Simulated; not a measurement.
Debugging a rigid torsion scan of B₂H₆OSi, SMILES B[SiH2]BO (the Python package of the program (0.2.0)).

The script, `run_torsion.py`:
```python
"""Rigid torsion scan of B2H6OSi."""

import dft as az
from ase import Atoms

atoms = Atoms(["B", "Si", "B", "O", "H", "H", "H", "H", "H", "H"], positions=[
    (-1.4829, 0.9772, 0.2762),
    (0.3824, 0.7492, 0.1521),
    (0.7418, -1.1472, 0.1561),
    (0.3054, -2.0042, -0.8757),
    (-2.2551, 0.0852, 0.308),
    (-1.9731, 2.1332, 0.266),
    (0.9189, 1.3454, -1.0906),
    (1.0772, 1.4125, 1.2961),
    (1.4447, -1.5891, 1.0735),
    (0.9238, -2.0134, -1.5589),
])

# start the scan from a relaxed geometry
first = (
    az.Crystal.molecule_from_ase(atoms).calculation()
    .basis(gaussian="cc-pVDZ")  # atom-centred Gaussian functions
    .functional("r2scan0")
    .charge(0.5)
    .relax(force_tolerance=0.02, max_steps=30)  # relax until the tolerances are met
)
atoms.positions = first.run(threads=1, pin="off").report["positions_ang"]

start = atoms.get_dihedral(0, 1, 2, 3)
energies = {}
for turn in range(0, 360, 40):
    turned = atoms.copy()
    turned.set_dihedral(0, 1, 2, 3, start + turn, indices=[2, 3, 8, 9])
    base = (
        az.Crystal.molecule_from_ase(turned).calculation()
        .basis(gaussian="cc-pVDZ")  # the orbital basis, by name
        .functional("r2scan0")
        .charge(0.5)  # electrons removed from the neutral system
    )
    energies[round((start + turn) % 360)] = base.run(threads=1, pin="off").report["free_energy_ev"]
floor = min(energies.values())
print("dihedral B0-Si1-B2-O3 (deg)   E - E(min) (kcal/mol)")
for angle, e in sorted(energies.items()):
    print(f"{angle:8d} {23.060548 * (e - floor):14.3f}  " + "#" * int(30 * (e - floor) / max(max(energies.values()) - floor, 1e-9)))
```

Running `python run_torsion.py` prints:
```text
Traceback (most recent call last):
  File "run_torsion.py", line 27, in <module>
    atoms.positions = first.run(threads=1, pin="off").report["positions_ang"]
                      ~~~~~~~~~^^^^^^^^^^^^^^^^^^^^^^
  ...
dft.RefusalError: invalid value for `total_charge`: a molecule in open space takes a whole number
```
(Library frames cut from the traceback.)

Why does it end like this?

The fault: a molecule's charge must be whole. The correction:

```diff
--- before
+++ after
@@ -23,4 +23,3 @@
     .functional("r2scan0")
-    .charge(0.5)
-    .relax(force_tolerance=0.02, max_steps=30)  # relax until the tolerances are met
+    .relax(force_tolerance=0.02, max_steps=80)  # relax until the tolerances are met
 )
@@ -37,3 +36,2 @@
         .functional("r2scan0")
-        .charge(0.5)  # electrons removed from the neutral system
     )
```

The mended script runs so:

Output of `python run_torsion.py`:
```text
dihedral B0-Si1-B2-O3 (deg)   E - E(min) (kcal/mol)
      24          2.389  ############################
      64          0.862  ##########
     104          0.000
     144          0.961  ###########
     184          1.867  ######################
     224          0.678  #######
     264          0.131  #
     304          1.021  ############
     344          2.542  ##############################
```

The scan is rigid and the energies are electronic, in a modest basis. With rigid groups the curve can differ much from the relaxed path, the start wasn't checked as a minimum of this torsion, and equivalent turns needn't return to the same energy. Finished in 3.1 min on 1 thread of Intel(R) Xeon(R) Platinum 8259CL CPU @ 2.50GHz (Skylake/Cascade Lake), with other jobs on the host, peak memory 0.27 GiB.

(A comment or docstring line of the script was reworded after the run, the code is as it ran.)
